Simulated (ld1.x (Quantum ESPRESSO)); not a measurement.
# Pseudopotential generation for Tm: TM, PBE

Aim: build the potential from the settings below, then test how well it stands in for the atom: other configurations, scattering, ghost states and the plane-wave cutoff that it needs.

Program: ld1.x (Quantum ESPRESSO) 7.5. Reference atom: PBE, scalar-relativistic, spherical and spin-unpolarised. All values are calculated.

**1. The atom and the settings**

Typed settings, in words:

```json
{"element": "thulium (Tm, Z = 69)", "type": "norm-conserving Troullier–Martins (Kleinman–Bylander form)", "frozen core": "[Xe]", "valence charge": "15", "reference configuration": "4f13 5d0 6s2 6p0", "partial waves": "6p (bound, empty): rc 4.20 bohr; 5d (bound, empty): rc 3.60 bohr; 4f (bound): rc 1.25 bohr; 6s (bound): rc 2.65 bohr", "local potential": "the s channel", "core correction": "a·sin(br)/r model core inside 1.15 bohr"}
```

The outer shells as boxes (Hund's rule for the drawing; the calculation is spin-unpolarised):

```
[Xe] core
4f [↑↓][↑↓][↑↓][↑↓][↑↓][↑↓][↑ ]
5d [  ][  ][  ][  ][  ]
6s [↑↓]
6p [  ][  ][  ]
```

**2. The generation run**

Tm.in reads:

```
 &input
   title='Tm', zed=69., rel=1, dft='PBE', iswitch=3,
   config='[Xe] 4f13 5d0 6s2 6p0',
   nld=4, rlderiv=4.55, eminld=-2.0, emaxld=5.0, deld=0.02
 /
 &inputp
   pseudotype=2, tm=.true., lloc=0,
   nlcc=.true., rcore=1.15,
   file_pseudopw='Tm.UPF', file_wfcaegen='ae.wfc', file_wfcncgen='nc.wfc', file_beta='beta', file_chi='chi'
 /
4
6P  2  1   0.00   0.00  4.20  4.20  0.0
5D  3  2   0.00   0.00  3.60  3.60  0.0
4F  4  3  13.00   0.00  1.25  1.25  0.0
6S  1  0   2.00   0.00  2.65  2.65  0.0
 &test
   configts(1)='4f13 5d0 6s2 6p0'
 /
```

On the command line:

```sh
$ ld1.x < Tm.in > Tm.out
```

Output in Tm.out (without the banner and most projector matrices):

```text
     Program LD1 v.7.5
     --------------------------- All-electron run ----------------------------

     Tm
     scalar relativistic calculation

     atomic number is 69.00
     dft =PBE   lsd =0 sic =0 latt =0  beta=0.20 tr2=1.0E-14
     Exchange-correlation= PBE
                           (   1   4   3   4   0   0   0)
     mesh =1269 r(mesh) = 101.07810 a.u. xmin = -7.00 dx = 0.01250
     1 Ry =  13.60569312 eV, c = 137.03599908

     n l     nl                  e(Ry)          e(Ha)          e(eV)
     1 0     1S 1( 2.00)     -4357.8710     -2178.9355    -59291.8555
     2 0     2S 1( 2.00)      -735.2324      -367.6162    -10003.3462
     2 1     2P 1( 6.00)      -649.0993      -324.5496     -8831.4458
     3 0     3S 1( 2.00)      -165.2394       -82.6197     -2248.1968
     3 1     3P 1( 6.00)      -139.1623       -69.5812     -1893.3997
     4 0     4S 1( 2.00)       -32.5497       -16.2749      -442.8614
     4 1     4P 1( 6.00)       -23.9831       -11.9915      -326.3060
     3 2     3D 1(10.00)      -106.9927       -53.4964     -1455.7104
     5 0     5S 1( 2.00)        -3.9229        -1.9615       -53.3744
     5 1     5P 1( 6.00)        -1.9771        -0.9886       -26.9003
     4 2     4D 1(10.00)       -12.6128        -6.3064      -171.6056
     4 3     4F 1(13.00)        -0.2272        -0.1136        -3.0906
     5 2     5D 1( 0.00)        -0.0579        -0.0290        -0.7884
     6 0     6S 1( 2.00)        -0.2847        -0.1424        -3.8741
     6 1     6P 1( 0.00)        -0.0823        -0.0411        -1.1196

     final scf error:  8.8E-15 reached in  29 iterations

     Etot =  -27134.947358 Ry,  -13567.473679 Ha, -369189.766667 eV

     Ekin =   29498.065845 Ry,   14749.032922 Ha,  401341.631609 eV
     Encl =  -66698.679213 Ry,  -33349.339606 Ha, -907481.761077 eV
     Eh   =   10635.946522 Ry,    5317.973261 Ha,  144709.424448 eV
     Exc  =    -570.280512 Ry,    -285.140256 Ha,   -7759.061647 eV

     normalization and overlap integrals

     s(1S/1S) =  1.000000  <r> =   0.0200  <r2> =    0.0005  r(max) =   0.0126
     s(2S/2S) =  1.000000  <r> =   0.0849  <r2> =    0.0085  r(max) =   0.0718
     s(2P/2P) =  1.000000  <r> =   0.0754  <r2> =    0.0069  r(max) =   0.0588
     s(3S/3S) =  1.000000  <r> =   0.2209  <r2> =    0.0558  r(max) =   0.2026
     s(3P/3P) =  1.000000  <r> =   0.2203  <r2> =    0.0562  r(max) =   0.2001
     s(4S/4S) =  1.000000  <r> =   0.4978  <r2> =    0.2798  r(max) =   0.4623
     s(4P/4P) =  1.000000  <r> =   0.5284  <r2> =    0.3178  r(max) =   0.4860
     s(3D/3D) =  1.000000  <r> =   0.1999  <r2> =    0.0469  r(max) =   0.1638
     s(5S/5S) =  1.000000  <r> =   1.2303  <r2> =    1.7071  r(max) =   1.0952
     s(5P/5P) =  1.000000  <r> =   1.4735  <r2> =    2.4818  r(max) =   1.2566
     s(4D/4D) =  1.000000  <r> =   0.5716  <r2> =    0.3795  r(max) =   0.4983
     s(4F/4F) =  1.000001  <r> =   0.8112  <r2> =    0.9293  r(max) =   0.4983
     s(5D/5D) =  1.000000  <r> =   3.7898  <r2> =   19.1453  r(max) =   2.1242
     s(6S/6S) =  1.000000  <r> =   3.9716  <r2> =   18.0393  r(max) =   3.3314
     s(6P/6P) =  1.000000  <r> =   5.8760  <r2> =   40.1292  r(max) =   4.6688

     ------------------------ End of All-electron run ------------------------

     --------------------- Generating NC pseudopotential ---------------------

      Generating local pot.: lloc=0, matching radius rcloc =   2.6500

      Computing core charge for nlcc:

       r > 1.15 : true rho core
       r < 1.15 : rho core = a sin(br)/r    a=   9.60  b=   1.94

      Integrated core pseudo-charge :  11.14

      Wfc   6P  rcut= 4.224  Using Troullier-Martins method

      Wfc   5D  rcut= 3.636  Using Troullier-Martins method

      Wfc   4F  rcut= 1.241  Using Troullier-Martins method

     ------------------- End of pseudopotential generation -------------------

     [... the all-electron block is printed once more ...]


     Computing logarithmic derivative in   4.52521
     Computing logarithmic derivative in   4.52521
     Computing the partial wave expansion
       no projector for channel:   0
     R is outside the sphere for l=    1 j= 0.00
     R is outside the sphere for l=    2 j= 0.00
     R is outside the sphere for l=    3 j= 0.00

     ---------------------- Testing the pseudopotential ----------------------

     Tm
     scalar relativistic calculation

     atomic number is 69.00   valence charge is 15.00
     dft =PBE   lsd =0 sic =0 latt =0  beta=0.20 tr2=1.0E-14
     mesh =1269 r(mesh) = 101.07810 xmin = -7.00 dx = 0.01250

     n l     nl             e AE (Ry)        e PS (Ry)    De AE-PS (Ry)
     4 3     4F   1(13.00)       -0.22716       -0.22715       -0.00001
     3 2     5D   1( 0.00)       -0.05795       -0.05795       -0.00000
     1 0     6S   1( 2.00)       -0.28474       -0.28474       -0.00000
     2 1     6P   1( 0.00)       -0.08229       -0.08229       -0.00000

     eps = 7.0E-15  iter = 22

     Etot =  -27134.947358 Ry,  -13567.473679 Ha, -369189.766667 eV
     Etotps =  -214.287905 Ry,    -107.143952 Ha,   -2915.535472 eV

     Ekin =     447.072044 Ry,     223.536022 Ha,    6082.725033 eV
     Encl =    -361.859092 Ry,    -180.929546 Ha,   -4923.343757 eV
     Ehrt =     202.177835 Ry,     101.088917 Ha,    2750.769574 eV
     Ecxc =     -48.464456 Ry,     -24.232228 Ha,    -659.392514 eV
     (Ecc =     -14.089862 Ry,      -7.044931 Ha,    -191.702344 eV)
     Epseu=    -453.214236 Ry,    -226.607118 Ha,   -6166.293808 eV

     ---------------------- End of pseudopotential test ----------------------
```

It took 3.4 s on 1 thread of Intel Xeon at 2.60GHz, shared host. (Generation and the later configuration tests together.)

All-electron and pseudo partial waves u(r) = r·R(r), from the program's wave files:

| r (bohr) | 6p AE | 6p PS |
| --- | --- | --- |
| 0.210 | -0.0401 | 0.0014 |
| 0.420 | 0.0956 | 0.0057 |
| 0.630 | -0.0034 | 0.0129 |
| 0.840 | -0.1196 | 0.0232 |
| 1.050 | -0.1687 | 0.0367 |
| 1.260 | -0.1593 | 0.0537 |
| 1.470 | -0.1143 | 0.0743 |
| 1.680 | -0.0520 | 0.0986 |
| 1.890 | 0.0159 | 0.1267 |
| 2.100 | 0.0830 | 0.1583 |
| 2.310 | 0.1457 | 0.1929 |
| 2.520 | 0.2026 | 0.2294 |
| 2.730 | 0.2530 | 0.2665 |
| 2.940 | 0.2969 | 0.3028 |
| 3.150 | 0.3347 | 0.3367 |
| 3.360 | 0.3664 | 0.3669 |
| 3.570 | 0.3924 | 0.3924 |
| 3.780 | 0.4129 | 0.4129 |
| 3.990 | 0.4283 | 0.4283 |
| 4.200 | 0.4390 | 0.4390 |
| 4.410 | 0.4456 | 0.4456 |
| 4.620 | 0.4484 | 0.4484 |
| 4.830 | 0.4479 | 0.4479 |
| 5.040 | 0.4448 | 0.4448 |
| 5.250 | 0.4393 | 0.4393 |
| 5.460 | 0.4321 | 0.4321 |

(Continued in part 2 of 2.)
